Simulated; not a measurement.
**As3OsO: a trial structure relaxed**

Where does As3OsO go from the start given, cubic perovskite type (Pm-3m, No. 221)?

Computed with an electronic-structure code (DFT PBE, scalar-relativistic, plane waves, PAW, unless a step's input says otherwise).

## Step 1: The structure to begin with

Symmetry: Pm-3m, No. 221, cubic system. Conventional cell: a = 4.289 Å, b = 4.289 Å, c = 4.289 Å, α = 90.00°, β = 90.00°, γ = 90.00°. Around As (site symmetry 4/mmm) lie 2 O at 2.14 Å and 8 As at 3.03 Å and 4 Os at 3.03 Å. Os (site symmetry m-3m) has 12 As at 3.03 Å as nearest neighbours. Around O (site symmetry m-3m) lie 6 As at 2.14 Å.

Structure file:

```
CELL_PARAMETERS angstrom
4.28943 0.00000 0.00000
0.00000 4.28943 0.00000
0.00000 0.00000 4.28943
ATOMIC_POSITIONS crystal
As 0.00000 0.50000 0.50000
As 0.50000 0.00000 0.50000
As 0.50000 0.50000 0.00000
Os 0.00000 0.00000 0.00000
O 0.50000 0.50000 0.50000
```

## Step 2: Quick check of gap, pressure and forces

The input, input.yaml:

```yaml
crystal:
  lattice:
    - [4.289425332, 0.0, 0.0]
    - [0.0, 4.289425332, 0.0]
    - [0.0, 0.0, 4.289425332]
  atoms:
    - { symbol: As, position: [0.0, 0.5, 0.5] }
    - { symbol: As, position: [0.5, 0.0, 0.5] }
    - { symbol: As, position: [0.5, 0.5, 0.0] }
    - { symbol: Os, position: [0.0, 0.0, 0.0], spin: 1.0 }
    - { symbol: O, position: [0.5, 0.5, 0.5] }
basis:
  ecutwfc: 420
kpoints:
  mp_grid: { grid: [4, 4, 4] }
hamiltonian:
  xc: pbe
scf:
  occupations: { method: gaussian, width: 0.1 }
  lower_state_search: "off"
output:
  forces: true
  stress: true
  eigenvalues: true
  populations: true
magnetization:
  spin_polarized: true
```

On the command line:

```
dft run input.yaml --threads 1 --pin off --max-ram 2560MiB --backend cpu --events-out ev --progress --plain --runs-dir out
```

The program printed, cut to the lines that bear on the results:

```text
[...]
SCF converged after 16 iterations
Magnetization: 0.0000 μB (33.5000 up, 33.5000 down)
Absolute magnetization: 0.0000 μB (∫|ρ↑−ρ↓|, with the PAW one-centre terms)
Spin contamination: 0.0000 ħ² per cell (⟨S²⟩ above its minimum at these occupations)
Per-site moments (μB) at R_I (Å): [(-4.630980904803137e-7, 0.8846939747250001), (-4.630980904926266e-7, 0.8846939747250001), (-4.6309809045735466e-7, 0.8846939747250001), (1.7868645080825768e-5, 1.2511462176058552), (4.719115737595582e-7, 0.8846939747250001)]
Free energy (F): -26514.831881 eV
[...]
E sigma→0 (E₀):  -26514.825332 eV
Entropy (-TS):   -0.013097 eV (-2.619 meV/atom)
Fermi energy:    14.552258 eV
[...]
  atom   2  As    -0.00000000    -0.00000000    -0.00000000
  atom   3  As     0.00000000    -0.00000000     0.00000000
  atom   4  Os    -0.00000000     0.00000000     0.00000000
  atom   5  O      0.00000000     0.00000000     0.00000000
[...]
--- Stress (GPa, compression-positive) ---
       -2.616006       0.000000       0.000000
       -0.000000      -2.616006      -0.000000
        0.000000      -0.000000      -2.616006
  P = ⅓ Tr σ = -2.6160 GPa (-26.160 kbar)
--- Band table (eV; the first three rows and the last of 20) ---
[...]
--- Löwdin populations: 5 sites ---
  site symbol       q [e]    m [muB]
     0     As     14.7565    -0.0000
     1     As     14.7565    -0.0000
     2     As     14.7565    -0.0000
     3     Os     15.7637     0.0000
     4      O      6.6487     0.0000
  spilling = 0.004748 (of n_electrons = 67.000000)
```

Wall time 7.2 s (1 thread of Arm Neoverse V2, shared host); peak memory 0.34 GiB.

Per atom:

| atom | Löwdin electrons |
| --- | --- |
| As1 | 14.76 |
| As2 | 14.76 |
| As3 | 14.76 |
| Os4 | 15.76 |
| O5 | 6.65 |

The Löwdin counts miss 0.32 of the 67 electrons, which the atomic orbitals do not span, so they are no charges.

The probe gives pressure -2.6 GPa, largest force 0.00 eV/Å, gap on this mesh none (metal). By this gap the next run takes a mesh of 10×10×10.

(Continued in part 2 of 4.)
